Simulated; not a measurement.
# Be2ZnO3: what a guessed cell relaxes into, part 3 of 3

Aim: relax a trial structure of Be2ZnO3 and see where it ends.

DFT PBE, scalar-relativistic, plane waves, PAW.

**4. Full relaxation**

The end of the coarse run is made exact in the group found at a tolerance of 0.06 Å and reduced to its primitive cell.

Input file input.yaml:

```yaml
crystal:
  lattice:
    - [2.8726329515, 0.0, 0.0]
    - [-1.4363164757, 2.4877731117, 0.0]
    - [0.0, 0.0, 14.4858274009]
  atoms:
    - { symbol: Be, position: [0.3333333333, 0.6666666667, 0.1774683517] }
    - { symbol: Be, position: [0.3333333333, 0.6666666667, 0.8264881336] }
    - { symbol: Be, position: [0.6666666667, 0.3333333333, 0.3264881336] }
    - { symbol: Be, position: [0.6666666667, 0.3333333333, 0.6774683517] }
    - { symbol: Zn, position: [0.3333333333, 0.6666666667, 0.5042165492] }
    - { symbol: Zn, position: [0.6666666667, 0.3333333333, 0.0042165492] }
    - { symbol: O, position: [0.3333333333, 0.6666666667, 0.2890922576] }
    - { symbol: O, position: [0.3333333333, 0.6666666667, 0.6404022113] }
    - { symbol: O, position: [0.3333333333, 0.6666666667, 0.9373324968] }
    - { symbol: O, position: [0.6666666667, 0.3333333333, 0.1404022113] }
    - { symbol: O, position: [0.6666666667, 0.3333333333, 0.4373324968] }
    - { symbol: O, position: [0.6666666667, 0.3333333333, 0.7890922576] }
basis:
  ecutwfc: 420
kpoints:
  mp_grid: { grid: [12, 12, 2] }
hamiltonian:
  xc: pbe
scf:
  occupations: { method: gaussian, width: 0.02 }
output:
  forces: true
  stress: true
  eigenvalues: true
  write_density: true
  write_potential: true
  elf: true
  volumetric_format: npy
relax:
  adjacent_minimum: "off"
  f_tol: 0.01
  max_steps: 80
  cell: { stress_tol: 0.05 }
```

Started as:

```bash
$ dft run input.yaml --threads 1 --pin off --max-ram 2560MiB --backend cpu --events-out ev --progress --plain --runs-dir out
```

Log:

```text
Warning: RAYON_NUM_THREADS=1 ignored (pool sized by the plan → 1); use --threads N
[... 10 set-up lines as earlier in the session ...]
Crystal: 12 atoms, lattice volume = 103.522 Å³
Basis set: ecut = 420 eV, 2041 PW (Γ), exchange–correlation on 40×40×200 points (8 copies of the dense FFT grid, shifted against one another)
Bands: 46, of which v1, the nominal top of the filled ones, is band 34 counted from 1 (33 counted from 0)
[... 1 set-up line as earlier in the session ...]
Space group: P63mc (ITA 186), of the structure as read, at distance tolerance 4.7e-5 Å
k-points: 38 of 288
[... 10 set-up lines as earlier in the session ...]
SCF iter   1: F=—  HF=-10424.751478 eV  |F-HF|=—  |Δ(HF+E_count)|=         —  Δρ=3.02e-3  dr2=1.91e-2  ethr=1.77e-3  ⟨swp⟩=7.2  Hψ=8385  notcnv=0  defer=33
preconditioner: auto → none  [insulator: Δε(μ)=2.542 eV  Ē_g=15.500 eV  σ=0.020 eV  W_gap=1.00  n_scr=16 (ndim 8)  ℏωp=30.1 eV  f_vac=0.000  D(μ)=0.00/eV (n_scr^D=0)  ε∞_Penn≈4.8]
SCF iter   2: F=—  HF=-10424.747443 eV  |F-HF|=—  |Δ(HF+E_count)|=   4.04e-3  Δρ=1.21e-3  dr2=2.52e-3  ethr=2.81e-5  ⟨swp⟩=2.9  Hψ=3434  notcnv=0  defer=237
SCF iter   3: F=—  HF=-10424.746981 eV  |F-HF|=—  |Δ(HF+E_count)|=   4.62e-4  Δρ=5.74e-4  dr2=5.68e-4  ethr=3.71e-6  ⟨swp⟩=2.6  Hψ=2645  notcnv=0  defer=237
SCF iter   4: F=—  HF=-10424.746850 eV  |F-HF|=—  |Δ(HF+E_count)|=   1.31e-4  Δρ=1.39e-4  dr2=1.63e-5  ethr=8.35e-7  ⟨swp⟩=2.9  Hψ=2591  notcnv=0  defer=237
SCF iter   5: F=—  HF=-10424.746558 eV  |F-HF|=—  |Δ(HF+E_count)|=   2.92e-4  Δρ=3.84e-5  dr2=6.39e-7  ethr=2.40e-8  ⟨swp⟩=2.0  Hψ=2555  notcnv=0  defer=237
SCF iter   6: F=—  HF=-10424.746558 eV  |F-HF|=—  |Δ(HF+E_count)|=   9.67e-8  Δρ=1.60e-5  dr2=1.06e-7  ethr=1.47e-10  ⟨swp⟩=15.7  Hψ=13853  notcnv=0
SCF iter   7: F=-10424.746558 eV  HF=-10424.746558 eV  |F-HF|=7.37e-10  |Δ(HF+E_count)|=   2.65e-8  Δρ=3.92e-6  dr2=6.51e-9  ethr=1.47e-10  ⟨swp⟩=7.7  Hψ=9598  notcnv=0
SCF 1 converged in 7 iterations: F = -10424.746558 eV  dr2 = 6.51e-9
relax step   1: F+E_penalty+E_count = -10424.74655786 eV  Δ(F+E_penalty+E_count) = +0.000e0 eV  max|allowed force component| = 1.387e-2 eV/Å  Δτ_max = 0.0000 Å  P = +0.080 GPa  Ω = 103.522 Å³  (7 SCF iters, dr2 threshold 1.00e-7 eV, accepted)
Crystal: 12 atoms, lattice volume = 103.548 Å³
[... 2 set-up lines as earlier in the session ...]
iter 1 solved again at ethr=1.90e-9 eV; its pass at ethr=3.10e-3 eV (dr2=1.29e-6 eV) is discarded
SCF iter   1: F=—  HF=-10424.746742 eV  |F-HF|=—  |Δ(HF+E_count)|=         —  Δρ=4.03e-5  dr2=1.31e-6  ethr=1.90e-9  ⟨swp⟩=2.0  Hψ=6194  notcnv=0
preconditioner: auto → none  [insulator: Δε(μ)=2.456 eV  Ē_g=15.500 eV  σ=0.020 eV  W_gap=1.00  n_scr=16 (ndim 8)  ℏωp=30.1 eV  f_vac=0.000  D(μ)=0.00/eV (n_scr^D=0)  ε∞_Penn≈4.8]
SCF iter   2: F=—  HF=-10424.746448 eV  |F-HF|=—  |Δ(HF+E_count)|=   2.94e-4  Δρ=1.58e-5  dr2=1.57e-7  ethr=1.90e-9  ⟨swp⟩=2.0  Hψ=3028  notcnv=0
iter 3 did not close the SCF: its close was put off for the readings that it lacked (scf_convergence_deferred on its scf_iter line)
SCF iter   3: F=-10424.746448 eV  HF=-10424.746448 eV  |F-HF|=1.48e-8  |Δ(HF+E_count)|=  1.89e-10  Δρ=5.21e-6  dr2=2.00e-8  ethr=2.31e-10  ⟨swp⟩=2.0  Hψ=2809  notcnv=0
iter 4 did not close the SCF: its close was put off for the readings that it lacked (scf_convergence_deferred on its scf_iter line)
SCF iter   4: F=-10424.746448 eV  HF=-10424.746448 eV  |F-HF|=1.41e-9  |Δ(HF+E_count)|=   1.61e-9  Δρ=2.13e-6  dr2=2.60e-9  ethr=2.94e-11  ⟨swp⟩=2.0  Hψ=2812  notcnv=0
iter 5 did not close the SCF: its close was put off for the readings that it lacked (scf_convergence_deferred on its scf_iter line)
SCF iter   5: F=-10424.746448 eV  HF=-10424.746448 eV  |F-HF|=1.27e-11  |Δ(HF+E_count)|=  3.09e-11  Δρ=4.11e-7  dr2=9.85e-11  ethr=3.83e-12  ⟨swp⟩=2.0  Hψ=2812  notcnv=0
SCF iter   6: F=-10424.746448 eV  HF=-10424.746448 eV  |F-HF|=9.09e-12  |Δ(HF+E_count)|=  4.00e-11  Δρ=1.43e-7  dr2=1.73e-11  ethr=1.00e-12  ⟨swp⟩=3.8  Hψ=8000  notcnv=0
SCF 2 converged in 6 iterations: F = -10424.746448 eV  dr2 = 1.73e-11
relax step   2: F+E_penalty+E_count = -10424.74644802 eV  Δ(F+E_penalty+E_count) = +1.098e-4 eV  max|allowed force component| = 8.607e-3 eV/Å  Δτ_max = 0.0003 Å  P = +0.038 GPa  Ω = 103.548 Å³  energy of the carried Pulay correction = -1.256e-4 eV  (6 SCF iters, accepted)
Crystal: 12 atoms, lattice volume = 103.576 Å³
iter 1 solved again at ethr=2.50e-9 eV; its pass at ethr=3.10e-3 eV (dr2=1.70e-6 eV) is discarded
SCF iter   1: F=—  HF=-10424.746618 eV  |F-HF|=—  |Δ(HF+E_count)|=         —  Δρ=4.89e-5  dr2=1.72e-6  ethr=2.50e-9  ⟨swp⟩=2.1  Hψ=6190  notcnv=0
preconditioner: auto → none  [insulator: Δε(μ)=2.456 eV  Ē_g=15.498 eV  σ=0.020 eV  W_gap=1.00  n_scr=16 (ndim 8)  ℏωp=30.1 eV  f_vac=0.000  D(μ)=0.00/eV (n_scr^D=0)  ε∞_Penn≈4.8]
SCF iter   2: F=—  HF=-10424.746323 eV  |F-HF|=—  |Δ(HF+E_count)|=   2.95e-4  Δρ=1.88e-5  dr2=1.99e-7  ethr=2.50e-9  ⟨swp⟩=2.0  Hψ=3040  notcnv=0
SCF iter   3: F=—  HF=-10424.746323 eV  |F-HF|=—  |Δ(HF+E_count)|=   7.86e-9  Δρ=4.24e-6  dr2=1.24e-8  ethr=2.92e-10  ⟨swp⟩=2.4  Hψ=3080  notcnv=0
iter 4 did not close the SCF: its close was put off for the readings that it lacked (scf_convergence_deferred on its scf_iter line)
SCF iter   4: F=-10424.746323 eV  HF=-10424.746323 eV  |F-HF|=2.10e-9  |Δ(HF+E_count)|=   3.28e-9  Δρ=2.12e-6  dr2=2.53e-9  ethr=1.83e-11  ⟨swp⟩=2.0  Hψ=2812  notcnv=0
iter 5 did not close the SCF: its close was put off for the readings that it lacked (scf_convergence_deferred on its scf_iter line)
SCF iter   5: F=-10424.746323 eV  HF=-10424.746323 eV  |F-HF|=1.78e-10  |Δ(HF+E_count)|=  2.66e-10  Δρ=4.40e-7  dr2=1.27e-10  ethr=3.72e-12  ⟨swp⟩=2.0  Hψ=2812  notcnv=0
SCF iter   6: F=-10424.746323 eV  HF=-10424.746323 eV  |F-HF|=1.82e-12  |Δ(HF+E_count)|=  1.09e-11  Δρ=1.12e-7  dr2=1.14e-11  ethr=1.00e-12  ⟨swp⟩=4.0  Hψ=8021  notcnv=0
SCF 3 converged in 6 iterations: F = -10424.746323 eV  dr2 = 1.14e-11
relax step   3: F+E_penalty+E_count = -10424.74632286 eV  Δ(F+E_penalty+E_count) = +1.252e-4 eV  max|allowed force component| = 2.347e-3 eV/Å  Δτ_max = 0.0003 Å  P = -0.006 GPa  Ω = 103.576 Å³  energy of the carried Pulay correction = -2.578e-4 eV  (6 SCF iters, accepted)
Initial wavefunctions: pseudopotential atomic-orbital guess (no wavefunctions were taken with the density)
iter 1 solved again at ethr=1.37e-7 eV; its pass at ethr=3.10e-3 eV (dr2=9.33e-5 eV) is discarded
SCF iter   1: F=—  HF=-10424.746967 eV  |F-HF|=—  |Δ(HF+E_count)|=         —  Δρ=1.04e-5  dr2=3.27e-8  ethr=1.37e-7  ⟨swp⟩=4.2  Hψ=13665  notcnv=0  defer=1
eigensolver tolerance schedule: the retry pair's looser diagonalisation over-reported the residual by 2855.39 of it (diagonalisation noise at 0.14 of the residual, at the tolerance the schedule requests for it); recorded, not acted on — ethr = c·dr2/N_el stays at c = 1.0e-1
SCF iter   2: F=—  HF=-10424.746673 eV  |F-HF|=—  |Δ(HF+E_count)|=   2.94e-4  Δρ=5.21e-6  dr2=1.15e-8  ethr=4.81e-11  ⟨swp⟩=3.0  Hψ=3930  notcnv=0
SCF iter   3: F=—  HF=-10424.746673 eV  |F-HF|=—  |Δ(HF+E_count)|=   2.28e-9  Δρ=3.19e-6  dr2=2.94e-9  ethr=1.69e-11  ⟨swp⟩=2.0  Hψ=2808  notcnv=0
SCF iter   4: F=—  HF=-10424.746673 eV  |F-HF|=—  |Δ(HF+E_count)|=   3.24e-9  Δρ=9.53e-7  dr2=4.89e-10  ethr=4.33e-12  ⟨swp⟩=2.1  Hψ=2783  notcnv=0
iter 5 did not close the SCF: its close was put off for the readings that it lacked (scf_convergence_deferred on its scf_iter line)
SCF iter   5: F=-10424.746673 eV  HF=-10424.746673 eV  |F-HF|=2.00e-11  |Δ(HF+E_count)|=  1.64e-10  Δρ=1.58e-7  dr2=1.27e-11  ethr=1.00e-12  ⟨swp⟩=2.0  Hψ=2812  notcnv=0
SCF iter   6: F=-10424.746673 eV  HF=-10424.746673 eV  |F-HF|=1.82e-12  |Δ(HF+E_count)|=    0.00e0  Δρ=5.99e-8  dr2=2.19e-12  ethr=1.00e-12  ⟨swp⟩=5.0  Hψ=7802  notcnv=0
SCF 4 converged in 6 iterations: F = -10424.746673 eV  dr2 = 2.19e-12
relax step   4: F+E_penalty+E_count = -10424.74667305 eV  Δ(F+E_penalty+E_count) = -3.502e-4 eV  max|allowed force component| = 2.284e-3 eV/Å  Δτ_max = 0.0000 Å  P = -0.001 GPa  Ω = 103.576 Å³  stress off target by 8.64e-3 GPa  SCF on the basis re-selected at this cell (its energy is not comparable with the rows above)  (6 SCF iters)
basis re-selected at this cell: Δ(F+E_penalty+E_count) = -3.502e-4 eV, ΔP = +0.004 GPa vs the last step (what re-selecting the basis moved, of the pressure what is left beyond the Pulay correction that the steps carried, after the strain that the cell walked since its last selection, with what the two solves' SCF thresholds leave and, on support functions, any second-order correction that the steps lacked; it is no measure of the basis error at this ecutwfc). This SCF's stress stands 8.64e-3 GPa from its target on what of the cell is left free (relax.cell.stress_tol is 5.00e-2 GPa) and its largest allowed force component is 2.28e-3 eV/Å (relax.f_tol is 1.00e-2 eV/Å): within both
SCF converged after 6 iterations
Free energy (F): -10424.746673 eV
Harris-Foulkes:  -10424.746673 eV  (|F-HF|=1.82e-12)
Internal energy: -10424.746673 eV  (E = F + TS)
E sigma→0 (E₀):  -10424.746673 eV
Fermi energy:    8.449071 eV
--- Per-component energies (eV) ---
  E_band       = 52.679790
  E_kinetic    = 1402.490167
  E_local      = -6142.774498  (includes V_loc(G=0)·N_el)
  E_nonlocal   = 1542.360334
  E_hartree    = 2513.960814
  E_xc         = -796.575043
  E_vxc        = -753.092265  (∫ρ·V_xc dr)
  E_paw        = -4849.653466  (= ΣΔE_a)
  E_vpaw       = -1024.239735  (= ΣTr[D̂ρ^β])
  E_aug_tail   = 0.014173  (compensation charges beyond the density's cutoff)
  E_ewald      = -4094.569154
  E_smearing   = -0.000000  (= −TS)
  E_closure    = 0.000000  (closes the sum)
  Σ components = -10424.746673   (vs F -10424.746673, Δ=0.00e0)
--- Forces (eV/Å), atoms counted from 1 ---
  atom   1  Be    -0.00000000     0.00000000    -0.00095812
  atom   2  Be    -0.00000000     0.00000000    -0.00089969
  atom   3  Be     0.00000000    -0.00000000    -0.00089969
  atom   4  Be     0.00000000    -0.00000000    -0.00095812
  atom   5  Zn     0.00000000     0.00000000    -0.00229287
  atom   6  Zn    -0.00000000    -0.00000000    -0.00229287
  atom   7  O      0.00000000    -0.00000000     0.00062674
  atom   8  O      0.00000000    -0.00000000     0.00160765
  atom   9  O      0.00000000    -0.00000000     0.00186176
  atom  10  O     -0.00000000     0.00000000     0.00160765
  atom  11  O     -0.00000000     0.00000000     0.00186176
  atom  12  O     -0.00000000     0.00000000     0.00062674
  max |Σ_I F_I| component: 1.09e-4 eV/Å
--- Stress (GPa, compression-positive) ---
       -0.006221       0.000000      -0.000000
        0.000000      -0.006221      -0.000000
       -0.000000      -0.000000       0.008642
  P = ⅓ Tr σ = -0.0013 GPa (-0.013 kbar)
--- Band table (eV; the first three rows and the last of 38) ---
  k-point 0: bands = ["-11.8679", "-11.7217", "-11.4324", "-11.1227", "-10.6273", "-10.4510", "0.0207", "0.2321", "1.3171", "1.3649", "1.4089", "1.4089", "1.4094", "1.4094", "2.3411", "2.3411", "2.3425", "2.3425", "3.0490", "4.0871", "4.9745", "4.9821", "4.9821", "5.0355", "5.0355", "5.6201", "5.6201", "5.6931", "5.6931", "6.0761", "7.1988", "7.1988", "7.2211", "7.2211", "9.6770", "10.2716", "13.3514", "14.3603", "14.6166", "15.4836", "17.5081", "17.6390", "19.2414", "19.2414", "19.2493", "19.2493"]
  k-point 1: bands = ["-11.8113", "-11.8113", "-11.2741", "-11.2741", "-10.5260", "-10.5260", "0.1215", "0.1215", "1.3361", "1.3361", "1.4091", "1.4091", "1.4091", "1.4091", "2.3418", "2.3418", "2.3418", "2.3418", "3.4647", "3.4647", "5.0074", "5.0074", "5.0074", "5.0074", "5.6273", "5.6273", "5.6580", "5.6580", "5.6580", "5.6580", "7.2101", "7.2101", "7.2101", "7.2101", "9.9750", "9.9750", "13.7245", "13.7245", "15.1889", "15.1889", "17.5781", "17.5781", "19.2454", "19.2454", "19.2454", "19.2454"]
  k-point 2: bands = ["-11.8037", "-11.6627", "-11.3727", "-11.0745", "-10.5870", "-10.4181", "0.1238", "0.3073", "1.2419", "1.3165", "1.3806", "1.4384", "1.4391", "1.5137", "2.3001", "2.3338", "2.3341", "2.3355", "3.0738", "4.0442", "4.6195", "4.7698", "4.8792", "4.9385", "5.0030", "5.3138", "5.5261", "5.5524", "5.6357", "5.9987", "6.9530", "6.9641", "7.1498", "7.1768", "9.9686", "10.3958", "13.6729", "14.5678", "14.8563", "15.7140", "17.6063", "17.8125", "19.0116", "19.0945", "19.4158", "19.4382"]
  k-point 37: bands = ["-10.4731", "-10.4731", "-10.1580", "-10.1580", "-10.1087", "-10.1087", "0.8333", "0.8333", "1.2962", "1.2962", "1.5336", "1.5336", "1.5588", "1.5588", "1.8615", "1.8615", "2.1852", "2.1852", "2.6208", "2.6208", "2.9198", "2.9198", "3.0206", "3.0206", "3.1929", "3.1929", "4.4654", "4.4654", "4.6999", "4.6999", "4.9982", "4.9982", "5.2411", "5.2411", "13.9303", "13.9303", "15.2986", "15.2986", "15.8085", "15.8085", "16.5889", "16.5889", "17.8482", "17.8482", "19.0133", "19.0133"]
--- Relaxed structure (3 steps of the walk, 3 accepted, 1 SCFs on fresh bases) ---
  F+E_penalty+E_count = -10424.74667305 eV   max|allowed force component| = 2.284e-3 eV/Å   (the final SCF, on the basis selected at the relaxed cell)
  cell:  # Å, volume = 103.5760 Å³
    - [2.8732310942980424, -2.887354950235594e-11, 1.6444184487541187e-20]
    - [-1.436615547124016, 2.4882911186199035, -8.222092243628774e-21]
    - [8.29230960791404e-20, -7.52606669311099e-33, 14.487292574916612]
  atoms:
    - { symbol: Be, position: [0.33333333333333326, 0.6666666666666665, 0.17745114400357342] }
    - { symbol: Be, position: [0.33333333333333326, 0.6666666666666665, 0.8264839207829131] }
    - { symbol: Be, position: [0.6666666666666667, 0.33333333333333326, 0.326483920782913] }
    - { symbol: Be, position: [0.6666666666666667, 0.33333333333333326, 0.6774511440035734] }
    - { symbol: Zn, position: [0.33333333333333326, 0.6666666666666665, 0.5042077139855505] }
    - { symbol: Zn, position: [0.6666666666666667, 0.33333333333333326, 0.00420771398555054] }
    - { symbol: O, position: [0.33333333333333326, 0.6666666666666665, 0.289091717239382] }
    - { symbol: O, position: [0.33333333333333326, 0.6666666666666665, 0.6403924810653101] }
    - { symbol: O, position: [0.33333333333333326, 0.6666666666666665, 0.9373730231232709] }
    - { symbol: O, position: [0.6666666666666667, 0.33333333333333326, 0.14039248106531008] }
    - { symbol: O, position: [0.6666666666666667, 0.33333333333333326, 0.43737302312327087] }
    - { symbol: O, position: [0.6666666666666667, 0.33333333333333326, 0.789091717239382] }
```

It took 80 s on 1 thread of Arm Neoverse V2, shared host; peak memory 0.42 GiB.

The steps of the relaxation:

```
step  energy from step 1 (eV/cell)  largest force component (eV/Å)  pressure (GPa)  volume (Å³)
   1                        0.0000                          0.0139            0.08       103.52
   2                        0.0001                          0.0086            0.04       103.55
   3                        0.0002                          0.0023           -0.01       103.58
   4                       -0.0001                          0.0023            0.00       103.58
```

Step 1 is the start. Step 4 repeats the geometry before it on a plane-wave basis chosen anew for that cell, so its energy need not be comparable with the rows above.

|  | before | after | change |
| --- | --- | --- | --- |
| a (Å) | 2.873 | 2.873 | 0.0 % |
| b (Å) | 2.873 | 2.873 | 0.0 % |
| c (Å) | 14.486 | 14.487 | 0.0 % |
| volume (Å³/atom) | 8.63 | 8.63 | +0.1 % |
| shortest distance (Å) | 1.606 | 1.606 | +0.1 % |
| space group (0.01 Å) | P6_3mc | P6_3mc | same |

The run keeps the 12 symmetry operations of the start, so it could not have lowered the symmetry.

Density in a lattice plane of the grid's cell (edges 2.87 and 14.49 Å, at 0.333 of the third edge), which holds Be and Zn and O.

Ten even steps from '0' (0.07 e/Å³) to '9' (44.24 e/Å³):
```
000000
000000
000000
000010
000000
000000
000000
000000
000000
000000
000010
000000
000000
000000
000000
000000
000010
000000
000000
000191
```
Columns run along the first of these edges and rows up along the second, over one cell in 6 and 20 even steps from the bottom left corner. Atoms in the plane (fractional): Be at (0.67, 0.33), Be at (0.67, 0.68), Zn at (0.67, 0.00), O at (0.67, 0.14), O at (0.67, 0.44), O at (0.67, 0.79).

ELF in the same plane.

Ten even steps from ' ' (0.00) to '@' (0.85):
```
==##==......
--**--      
..  ..++##++
##..##@@==@@
==  ==@@@@@@
..::..  ..  
##%%##::  ::
==++==..  ..
......      
..::..==**==
==..==@@==@@
--  --@@@@@@
..::........
##%%##::  ::
==**==..  ..
::  ::++##++
##..%%@@--@@
==  ==%%@@%%
..  ....  ..
..::..      
```
Columns run along the first of these edges and rows up along the second, over one cell in 6 and 20 even steps from the bottom left corner. Atoms in the plane (fractional): Be at (0.67, 0.33), Be at (0.67, 0.68), Zn at (0.67, 0.00), O at (0.67, 0.14), O at (0.67, 0.44), O at (0.67, 0.79).

Both are smooth fields of the valence electrons: close to the nuclei they are not physical.

Maxima of ELF outside the ion cores: 0.88 on the O–Be line, 0.7 Å from O; 0.82 in the shell around O, 0.6 Å from O; 0.82 beside O, off the lines to its neighbours, 0.6 Å from O.

**5. A further run, with the input changed**

Input file input.yaml:

```yaml
crystal:
  lattice:
    - [2.8732310943, 0.0, 0.0]
    - [-1.4366155471, 2.4882911186, 0.0]
    - [0.0, 0.0, 14.4872925749]
  atoms:
    - { symbol: Be, position: [0.3333333333, 0.6666666667, 0.177451144] }
    - { symbol: Be, position: [0.3333333333, 0.6666666667, 0.8264839208] }
    - { symbol: Be, position: [0.6666666667, 0.3333333333, 0.3264839208] }
    - { symbol: Be, position: [0.6666666667, 0.3333333333, 0.677451144] }
    - { symbol: Zn, position: [0.3333333333, 0.6666666667, 0.504207714] }
    - { symbol: Zn, position: [0.6666666667, 0.3333333333, 0.004207714] }
    - { symbol: O, position: [0.3333333333, 0.6666666667, 0.2890917172] }
    - { symbol: O, position: [0.3333333333, 0.6666666667, 0.6403924811] }
    - { symbol: O, position: [0.3333333333, 0.6666666667, 0.9373730231] }
    - { symbol: O, position: [0.6666666667, 0.3333333333, 0.1403924811] }
    - { symbol: O, position: [0.6666666667, 0.3333333333, 0.4373730231] }
    - { symbol: O, position: [0.6666666667, 0.3333333333, 0.7890917172] }
basis:
  ecutwfc: 420
kpoints:
  mp_grid: { grid: [12, 12, 2] }
hamiltonian:
  xc: pbe
scf:
  occupations: { method: fixed }
  max_iter: 60
output:
  forces: true
  eigenvalues: true
  stress: true
```

Started as:

```bash
$ dft run input.yaml --threads 1 --pin off --max-ram 2560MiB --backend cpu --events-out ev --progress --plain --runs-dir out
```

Log, shortened:

```text
Warning: RAYON_NUM_THREADS=1 ignored (pool sized by the plan → 1); use --threads N
[...]
[... 5 set-up lines as earlier in the session ...]
[...]
Crystal: 12 atoms, lattice volume = 103.576 Å³
[...]
  atom   5  Zn     0.00000000    -0.00000000    -0.00240679
  atom   6  Zn    -0.00000000     0.00000000    -0.00240679
  atom   7  O     -0.00000000     0.00000000     0.00063257
  atom   8  O     -0.00000000     0.00000000     0.00165759
[...]
--- Stress (GPa, compression-positive) ---
       -0.005883       0.000000      -0.000000
        0.000000      -0.005883       0.000000
        0.000000      -0.000000       0.009002
  P = ⅓ Tr σ = -0.0009 GPa (-0.009 kbar)
--- Band table (eV; the first three rows and the last of 38) ---
[...]
```

Wall time 15 s (1 thread of Arm Neoverse V2, shared host); peak memory 0.39 GiB.

**6. Checking the result**

The run converged and reported no error. That alone doesn't make the input a sound one.

Fixed occupations are right only where a gap separates filled from empty bands at every k-point. This system has one (2.46 eV on the mesh), so they are sound here.

The occupations need no remedy; a run with other occupations serves as a check.

| run | ending | energy change | pressure (GPa) | gap (eV) | force (eV/Å) | cycles | time |
| --- | --- | --- | --- | --- | --- | --- | --- |
| step 4 | converged | 0 | 0.0 | 2.46 | 0.00 | - | 80 s |
| altered | converged | 0.0 meV/atom (σ→0) | 0.0 | 2.46 | 0.00 | 7 | 15 s |

The changed input (smearing) leaves the energy the same to the digits printed.

**7. Summary of results**

This closing draws on all 3 parts. Changes of volume or cell count from the first structure of part 1.

```
                                                              quantity                                                                        value
                                symmetry at the end (tolerance 0.02 Å)                                                 space group P6_3mc (No. 186)
                                                     conventional cell  a = 2.873 Å, b = 2.873 Å, c = 14.487 Å, α = 90.00°, β = 90.00°, γ = 120.00°
                                                                volume                                                                 8.63 Å³/atom
energy over the elements (uncorrected; H, N, O, F and Cl as molecules)                                                                -2.15 eV/atom
                                                       gap on the mesh                                                                      2.46 eV
```

**Reading.** The space group P6_3mc (No. 186) is kept, and the volume per atom shrinks by 8.1 % from the first guess. A negative formation energy is needed for stability but isn't enough; other structures and compounds were not set against it here. No finished test with a distortion of lower symmetry is shown, so the end may be a saddle point.
